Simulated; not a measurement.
# Mo50S99 (S vacancy in bulk MoS2, 150-site cell): the cost of one run

Computed with an electronic-structure code (DFT PBE, scalar-relativistic, plane waves, PAW, unless a step's input says otherwise).

1 further run of the same task is left out (it didn't finish).

## Step 1: The structure to begin with

It takes space group P3m1 (No. 156, trigonal). The conventional cell has a = 15.845 Å, b = 15.845 Å, c = 12.324 Å, α = 90.00°, β = 90.00°, γ = 120.00°. Around Mo (site symmetry m) lie 5 S at 2.41 Å. S (site symmetry 3m) has 3 Mo at 2.41 Å as nearest neighbours. S (site symmetry 1) is surrounded by 3 Mo at 2.41 Å. S (site symmetry m) is surrounded by 3 Mo at 2.41 Å. Mo (site symmetry m) is surrounded by 6 S at 2.41 Å. Mo (site symmetry 3m) is surrounded by 6 S at 2.41 Å. Only part of the 41 independent sites is listed.

Coordinates:

```cif
data_structure
_symmetry_space_group_name_H-M 'P 1'
_symmetry_Int_Tables_number 1
_cell_length_a 15.8450
_cell_length_b 15.8450
_cell_length_c 12.3240
_cell_angle_alpha 90.000
_cell_angle_beta 90.000
_cell_angle_gamma 120.000
_cell_volume 2679.58
loop_
_atom_site_label
_atom_site_type_symbol
_atom_site_fract_x
_atom_site_fract_y
_atom_site_fract_z
_atom_site_occupancy
Mo1 Mo 0.13333 0.06667 0.75000 1
Mo2 Mo 0.13333 0.26667 0.75000 1
Mo3 Mo 0.93333 0.06667 0.75000 1
S1 S 0.06667 0.13333 0.87700 1
S2 S 0.06667 0.33333 0.62300 1
S3 S 0.06667 0.93333 0.62300 1
S4 S 0.26667 0.13333 0.62300 1
S5 S 0.26667 0.33333 0.62300 1
S6 S 0.86667 0.13333 0.62300 1
S7 S 0.86667 0.93333 0.62300 1
S8 S 0.13333 0.06667 0.37700 1
S9 S 0.13333 0.26667 0.37700 1
S10 S 0.93333 0.06667 0.37700 1
Mo4 Mo 0.33333 0.26667 0.75000 1
Mo5 Mo 0.93333 0.26667 0.75000 1
Mo6 Mo 0.93333 0.86667 0.75000 1
S11 S 0.06667 0.33333 0.87700 1
S12 S 0.06667 0.93333 0.87700 1
S13 S 0.26667 0.13333 0.87700 1
S14 S 0.26667 0.33333 0.87700 1
S15 S 0.86667 0.13333 0.87700 1
S16 S 0.86667 0.93333 0.87700 1
Mo7 Mo 0.06667 0.13333 0.25000 1
S17 S 0.33333 0.26667 0.37700 1
S18 S 0.93333 0.26667 0.37700 1
S19 S 0.93333 0.86667 0.37700 1
Mo8 Mo 0.13333 0.46667 0.75000 1
Mo9 Mo 0.13333 0.86667 0.75000 1
Mo10 Mo 0.33333 0.06667 0.75000 1
Mo11 Mo 0.33333 0.46667 0.75000 1
Mo12 Mo 0.73333 0.06667 0.75000 1
Mo13 Mo 0.73333 0.86667 0.75000 1
S20 S 0.26667 0.53333 0.62300 1
S21 S 0.26667 0.93333 0.62300 1
S22 S 0.46667 0.33333 0.62300 1
S23 S 0.66667 0.93333 0.62300 1
S24 S 0.86667 0.33333 0.62300 1
S25 S 0.86667 0.73333 0.62300 1
Mo14 Mo 0.06667 0.33333 0.25000 1
Mo15 Mo 0.06667 0.93333 0.25000 1
Mo16 Mo 0.26667 0.13333 0.25000 1
Mo17 Mo 0.26667 0.33333 0.25000 1
Mo18 Mo 0.86667 0.13333 0.25000 1
Mo19 Mo 0.86667 0.93333 0.25000 1
S26 S 0.13333 0.46667 0.37700 1
S27 S 0.13333 0.86667 0.37700 1
S28 S 0.33333 0.06667 0.37700 1
S29 S 0.33333 0.46667 0.37700 1
S30 S 0.73333 0.06667 0.37700 1
S31 S 0.73333 0.86667 0.37700 1
S32 S 0.26667 0.53333 0.87700 1
S33 S 0.26667 0.93333 0.87700 1
S34 S 0.46667 0.33333 0.87700 1
S35 S 0.66667 0.93333 0.87700 1
S36 S 0.86667 0.33333 0.87700 1
S37 S 0.86667 0.73333 0.87700 1
S38 S 0.06667 0.53333 0.62300 1
S39 S 0.06667 0.73333 0.62300 1
S40 S 0.46667 0.13333 0.62300 1
S41 S 0.46667 0.53333 0.62300 1
S42 S 0.66667 0.13333 0.62300 1
S43 S 0.66667 0.73333 0.62300 1
S44 S 0.13333 0.06667 0.12300 1
S45 S 0.13333 0.26667 0.12300 1
S46 S 0.93333 0.06667 0.12300 1
Mo20 Mo 0.53333 0.26667 0.75000 1
Mo21 Mo 0.53333 0.46667 0.75000 1
Mo22 Mo 0.73333 0.26667 0.75000 1
Mo23 Mo 0.73333 0.66667 0.75000 1
Mo24 Mo 0.93333 0.46667 0.75000 1
Mo25 Mo 0.93333 0.66667 0.75000 1
S47 S 0.06667 0.53333 0.87700 1
S48 S 0.06667 0.73333 0.87700 1
S49 S 0.46667 0.13333 0.87700 1
S50 S 0.46667 0.53333 0.87700 1
S51 S 0.66667 0.13333 0.87700 1
S52 S 0.66667 0.73333 0.87700 1
Mo26 Mo 0.26667 0.53333 0.25000 1
Mo27 Mo 0.26667 0.93333 0.25000 1
Mo28 Mo 0.46667 0.33333 0.25000 1
Mo29 Mo 0.66667 0.93333 0.25000 1
Mo30 Mo 0.86667 0.33333 0.25000 1
Mo31 Mo 0.86667 0.73333 0.25000 1
S53 S 0.33333 0.26667 0.12300 1
S54 S 0.93333 0.26667 0.12300 1
S55 S 0.93333 0.86667 0.12300 1
S56 S 0.53333 0.26667 0.37700 1
S57 S 0.53333 0.46667 0.37700 1
S58 S 0.73333 0.26667 0.37700 1
S59 S 0.73333 0.66667 0.37700 1
S60 S 0.93333 0.46667 0.37700 1
S61 S 0.93333 0.66667 0.37700 1
Mo32 Mo 0.33333 0.66667 0.75000 1
Mo33 Mo 0.33333 0.86667 0.75000 1
Mo34 Mo 0.53333 0.86667 0.75000 1
Mo35 Mo 0.06667 0.53333 0.25000 1
Mo36 Mo 0.06667 0.73333 0.25000 1
Mo37 Mo 0.46667 0.13333 0.25000 1
Mo38 Mo 0.46667 0.53333 0.25000 1
Mo39 Mo 0.66667 0.13333 0.25000 1
Mo40 Mo 0.66667 0.73333 0.25000 1
S62 S 0.13333 0.46667 0.12300 1
S63 S 0.13333 0.86667 0.12300 1
S64 S 0.33333 0.06667 0.12300 1
S65 S 0.33333 0.46667 0.12300 1
S66 S 0.73333 0.06667 0.12300 1
S67 S 0.73333 0.86667 0.12300 1
S68 S 0.33333 0.66667 0.37700 1
S69 S 0.33333 0.86667 0.37700 1
S70 S 0.53333 0.86667 0.37700 1
Mo41 Mo 0.13333 0.66667 0.75000 1
Mo42 Mo 0.53333 0.06667 0.75000 1
Mo43 Mo 0.53333 0.66667 0.75000 1
S71 S 0.26667 0.73333 0.62300 1
S72 S 0.46667 0.73333 0.62300 1
S73 S 0.46667 0.93333 0.62300 1
S74 S 0.66667 0.33333 0.62300 1
S75 S 0.66667 0.53333 0.62300 1
S76 S 0.86667 0.53333 0.62300 1
S77 S 0.13333 0.66667 0.37700 1
S78 S 0.53333 0.06667 0.37700 1
S79 S 0.53333 0.66667 0.37700 1
S80 S 0.26667 0.73333 0.87700 1
S81 S 0.46667 0.73333 0.87700 1
S82 S 0.46667 0.93333 0.87700 1
S83 S 0.66667 0.33333 0.87700 1
S84 S 0.66667 0.53333 0.87700 1
S85 S 0.86667 0.53333 0.87700 1
S86 S 0.53333 0.26667 0.12300 1
S87 S 0.53333 0.46667 0.12300 1
S88 S 0.73333 0.26667 0.12300 1
S89 S 0.73333 0.66667 0.12300 1
S90 S 0.93333 0.46667 0.12300 1
S91 S 0.93333 0.66667 0.12300 1
Mo44 Mo 0.73333 0.46667 0.75000 1
Mo45 Mo 0.26667 0.73333 0.25000 1
Mo46 Mo 0.46667 0.73333 0.25000 1
Mo47 Mo 0.46667 0.93333 0.25000 1
Mo48 Mo 0.66667 0.33333 0.25000 1
Mo49 Mo 0.66667 0.53333 0.25000 1
Mo50 Mo 0.86667 0.53333 0.25000 1
S92 S 0.33333 0.66667 0.12300 1
S93 S 0.33333 0.86667 0.12300 1
S94 S 0.53333 0.86667 0.12300 1
S95 S 0.73333 0.46667 0.37700 1
S96 S 0.13333 0.66667 0.12300 1
S97 S 0.53333 0.06667 0.12300 1
S98 S 0.53333 0.66667 0.12300 1
S99 S 0.73333 0.46667 0.12300 1
```

## Step 2: Relaxing the atoms: Mo50S99 defect cell, no spin

Input file input.yaml:

```yaml
crystal:
  lattice:
    - [15.845, 0.0, 0.0]
    - [-7.9225, 13.72217252, 0.0]
    - [0.0, 0.0, 12.324]
  atoms:
    - { symbol: Mo, position: [0.13333333, 0.06666667, 0.75] }
    - { symbol: Mo, position: [0.13333333, 0.26666667, 0.75] }
    - { symbol: Mo, position: [0.93333333, 0.06666667, 0.75] }
    - { symbol: S, position: [0.06666667, 0.13333333, 0.877] }
    - { symbol: S, position: [0.06666667, 0.33333333, 0.623] }
    - { symbol: S, position: [0.06666667, 0.93333333, 0.623] }
    - { symbol: S, position: [0.26666667, 0.13333333, 0.623] }
    - { symbol: S, position: [0.26666667, 0.33333333, 0.623] }
    - { symbol: S, position: [0.86666667, 0.13333333, 0.623] }
    - { symbol: S, position: [0.86666667, 0.93333333, 0.623] }
    - { symbol: S, position: [0.13333333, 0.06666667, 0.377] }
    - { symbol: S, position: [0.13333333, 0.26666667, 0.377] }
    - { symbol: S, position: [0.93333333, 0.06666667, 0.377] }
    - { symbol: Mo, position: [0.33333333, 0.26666667, 0.75] }
    - { symbol: Mo, position: [0.93333333, 0.26666667, 0.75] }
    - { symbol: Mo, position: [0.93333333, 0.86666667, 0.75] }
    - { symbol: S, position: [0.06666667, 0.33333333, 0.877] }
    - { symbol: S, position: [0.06666667, 0.93333333, 0.877] }
    - { symbol: S, position: [0.26666667, 0.13333333, 0.877] }
    - { symbol: S, position: [0.26666667, 0.33333333, 0.877] }
    - { symbol: S, position: [0.86666667, 0.13333333, 0.877] }
    - { symbol: S, position: [0.86666667, 0.93333333, 0.877] }
    - { symbol: Mo, position: [0.06666667, 0.13333333, 0.25] }
    - { symbol: S, position: [0.33333333, 0.26666667, 0.377] }
    - { symbol: S, position: [0.93333333, 0.26666667, 0.377] }
    - { symbol: S, position: [0.93333333, 0.86666667, 0.377] }
    - { symbol: Mo, position: [0.13333333, 0.46666667, 0.75] }
    - { symbol: Mo, position: [0.13333333, 0.86666667, 0.75] }
    - { symbol: Mo, position: [0.33333333, 0.06666667, 0.75] }
    - { symbol: Mo, position: [0.33333333, 0.46666667, 0.75] }
    - { symbol: Mo, position: [0.73333333, 0.06666667, 0.75] }
    - { symbol: Mo, position: [0.73333333, 0.86666667, 0.75] }
    - { symbol: S, position: [0.26666667, 0.53333333, 0.623] }
    - { symbol: S, position: [0.26666667, 0.93333333, 0.623] }
    - { symbol: S, position: [0.46666667, 0.33333333, 0.623] }
    - { symbol: S, position: [0.66666667, 0.93333333, 0.623] }
    - { symbol: S, position: [0.86666667, 0.33333333, 0.623] }
    - { symbol: S, position: [0.86666667, 0.73333333, 0.623] }
    - { symbol: Mo, position: [0.06666667, 0.33333333, 0.25] }
    - { symbol: Mo, position: [0.06666667, 0.93333333, 0.25] }
    - { symbol: Mo, position: [0.26666667, 0.13333333, 0.25] }
    - { symbol: Mo, position: [0.26666667, 0.33333333, 0.25] }
    - { symbol: Mo, position: [0.86666667, 0.13333333, 0.25] }
    - { symbol: Mo, position: [0.86666667, 0.93333333, 0.25] }
    - { symbol: S, position: [0.13333333, 0.46666667, 0.377] }
    - { symbol: S, position: [0.13333333, 0.86666667, 0.377] }
    - { symbol: S, position: [0.33333333, 0.06666667, 0.377] }
    - { symbol: S, position: [0.33333333, 0.46666667, 0.377] }
    - { symbol: S, position: [0.73333333, 0.06666667, 0.377] }
    - { symbol: S, position: [0.73333333, 0.86666667, 0.377] }
    - { symbol: S, position: [0.26666667, 0.53333333, 0.877] }
    - { symbol: S, position: [0.26666667, 0.93333333, 0.877] }
    - { symbol: S, position: [0.46666667, 0.33333333, 0.877] }
    - { symbol: S, position: [0.66666667, 0.93333333, 0.877] }
    - { symbol: S, position: [0.86666667, 0.33333333, 0.877] }
    - { symbol: S, position: [0.86666667, 0.73333333, 0.877] }
    - { symbol: S, position: [0.06666667, 0.53333333, 0.623] }
    - { symbol: S, position: [0.06666667, 0.73333333, 0.623] }
    - { symbol: S, position: [0.46666667, 0.13333333, 0.623] }
    - { symbol: S, position: [0.46666667, 0.53333333, 0.623] }
    - { symbol: S, position: [0.66666667, 0.13333333, 0.623] }
    - { symbol: S, position: [0.66666667, 0.73333333, 0.623] }
    - { symbol: S, position: [0.13333333, 0.06666667, 0.123] }
    - { symbol: S, position: [0.13333333, 0.26666667, 0.123] }
    - { symbol: S, position: [0.93333333, 0.06666667, 0.123] }
    - { symbol: Mo, position: [0.53333333, 0.26666667, 0.75] }
    - { symbol: Mo, position: [0.53333333, 0.46666667, 0.75] }
    - { symbol: Mo, position: [0.73333333, 0.26666667, 0.75] }
    - { symbol: Mo, position: [0.73333333, 0.66666667, 0.75] }
    - { symbol: Mo, position: [0.93333333, 0.46666667, 0.75] }
    - { symbol: Mo, position: [0.93333333, 0.66666667, 0.75] }
    - { symbol: S, position: [0.06666667, 0.53333333, 0.877] }
    - { symbol: S, position: [0.06666667, 0.73333333, 0.877] }
    - { symbol: S, position: [0.46666667, 0.13333333, 0.877] }
    - { symbol: S, position: [0.46666667, 0.53333333, 0.877] }
    - { symbol: S, position: [0.66666667, 0.13333333, 0.877] }
    - { symbol: S, position: [0.66666667, 0.73333333, 0.877] }
    - { symbol: Mo, position: [0.26666667, 0.53333333, 0.25] }
    - { symbol: Mo, position: [0.26666667, 0.93333333, 0.25] }
    - { symbol: Mo, position: [0.46666667, 0.33333333, 0.25] }
    - { symbol: Mo, position: [0.66666667, 0.93333333, 0.25] }
    - { symbol: Mo, position: [0.86666667, 0.33333333, 0.25] }
    - { symbol: Mo, position: [0.86666667, 0.73333333, 0.25] }
    - { symbol: S, position: [0.33333333, 0.26666667, 0.123] }
    - { symbol: S, position: [0.93333333, 0.26666667, 0.123] }
    - { symbol: S, position: [0.93333333, 0.86666667, 0.123] }
    - { symbol: S, position: [0.53333333, 0.26666667, 0.377] }
    - { symbol: S, position: [0.53333333, 0.46666667, 0.377] }
    - { symbol: S, position: [0.73333333, 0.26666667, 0.377] }
    - { symbol: S, position: [0.73333333, 0.66666667, 0.377] }
    - { symbol: S, position: [0.93333333, 0.46666667, 0.377] }
    - { symbol: S, position: [0.93333333, 0.66666667, 0.377] }
    - { symbol: Mo, position: [0.33333333, 0.66666667, 0.75] }
    - { symbol: Mo, position: [0.33333333, 0.86666667, 0.75] }
    - { symbol: Mo, position: [0.53333333, 0.86666667, 0.75] }
    - { symbol: Mo, position: [0.06666667, 0.53333333, 0.25] }
    - { symbol: Mo, position: [0.06666667, 0.73333333, 0.25] }
    - { symbol: Mo, position: [0.46666667, 0.13333333, 0.25] }
    - { symbol: Mo, position: [0.46666667, 0.53333333, 0.25] }
    - { symbol: Mo, position: [0.66666667, 0.13333333, 0.25] }
    - { symbol: Mo, position: [0.66666667, 0.73333333, 0.25] }
    - { symbol: S, position: [0.13333333, 0.46666667, 0.123] }
    - { symbol: S, position: [0.13333333, 0.86666667, 0.123] }
    - { symbol: S, position: [0.33333333, 0.06666667, 0.123] }
    - { symbol: S, position: [0.33333333, 0.46666667, 0.123] }
    - { symbol: S, position: [0.73333333, 0.06666667, 0.123] }
    - { symbol: S, position: [0.73333333, 0.86666667, 0.123] }
    - { symbol: S, position: [0.33333333, 0.66666667, 0.377] }
    - { symbol: S, position: [0.33333333, 0.86666667, 0.377] }
    - { symbol: S, position: [0.53333333, 0.86666667, 0.377] }
    - { symbol: Mo, position: [0.13333333, 0.66666667, 0.75] }
    - { symbol: Mo, position: [0.53333333, 0.06666667, 0.75] }
    - { symbol: Mo, position: [0.53333333, 0.66666667, 0.75] }
    - { symbol: S, position: [0.26666667, 0.73333333, 0.623] }
    - { symbol: S, position: [0.46666667, 0.73333333, 0.623] }
    - { symbol: S, position: [0.46666667, 0.93333333, 0.623] }
    - { symbol: S, position: [0.66666667, 0.33333333, 0.623] }
    - { symbol: S, position: [0.66666667, 0.53333333, 0.623] }
    - { symbol: S, position: [0.86666667, 0.53333333, 0.623] }
    - { symbol: S, position: [0.13333333, 0.66666667, 0.377] }
    - { symbol: S, position: [0.53333333, 0.06666667, 0.377] }
    - { symbol: S, position: [0.53333333, 0.66666667, 0.377] }
    - { symbol: S, position: [0.26666667, 0.73333333, 0.877] }
    - { symbol: S, position: [0.46666667, 0.73333333, 0.877] }
    - { symbol: S, position: [0.46666667, 0.93333333, 0.877] }
    - { symbol: S, position: [0.66666667, 0.33333333, 0.877] }
    - { symbol: S, position: [0.66666667, 0.53333333, 0.877] }
    - { symbol: S, position: [0.86666667, 0.53333333, 0.877] }
    - { symbol: S, position: [0.53333333, 0.26666667, 0.123] }
    - { symbol: S, position: [0.53333333, 0.46666667, 0.123] }
    - { symbol: S, position: [0.73333333, 0.26666667, 0.123] }
    - { symbol: S, position: [0.73333333, 0.66666667, 0.123] }
    - { symbol: S, position: [0.93333333, 0.46666667, 0.123] }
    - { symbol: S, position: [0.93333333, 0.66666667, 0.123] }
    - { symbol: Mo, position: [0.73333333, 0.46666667, 0.75] }
    - { symbol: Mo, position: [0.26666667, 0.73333333, 0.25] }
    - { symbol: Mo, position: [0.46666667, 0.73333333, 0.25] }
    - { symbol: Mo, position: [0.46666667, 0.93333333, 0.25] }
    - { symbol: Mo, position: [0.66666667, 0.33333333, 0.25] }
    - { symbol: Mo, position: [0.66666667, 0.53333333, 0.25] }
    - { symbol: Mo, position: [0.86666667, 0.53333333, 0.25] }
    - { symbol: S, position: [0.33333333, 0.66666667, 0.123] }
    - { symbol: S, position: [0.33333333, 0.86666667, 0.123] }
    - { symbol: S, position: [0.53333333, 0.86666667, 0.123] }
    - { symbol: S, position: [0.73333333, 0.46666667, 0.377] }
    - { symbol: S, position: [0.13333333, 0.66666667, 0.123] }
    - { symbol: S, position: [0.53333333, 0.06666667, 0.123] }
    - { symbol: S, position: [0.53333333, 0.66666667, 0.123] }
    - { symbol: S, position: [0.73333333, 0.46666667, 0.123] }
scf:
  occupations: { method: fixed }
output:
  forces: true
  stress: false
  eigenvalues: true
  efg: {}
kpoints:
  mp_grid: { grid: [1, 1, 2], shift: [0.0, 0.0, 0.5] }
hamiltonian:
  xc: pbe
relax:
  f_tol: 0.01
  max_steps: 60
```

Command:

```console
> dft run input.yaml --threads 8 --pin off --max-ram 18432MiB --backend cpu --events-out ev --progress --plain --runs-dir out
```

Q: Estimate wall time and peak memory on 8 threads of AMD EPYC 7R13 (Zen 3), shared host.

About 10 min, with a peak of 8.6 GiB.
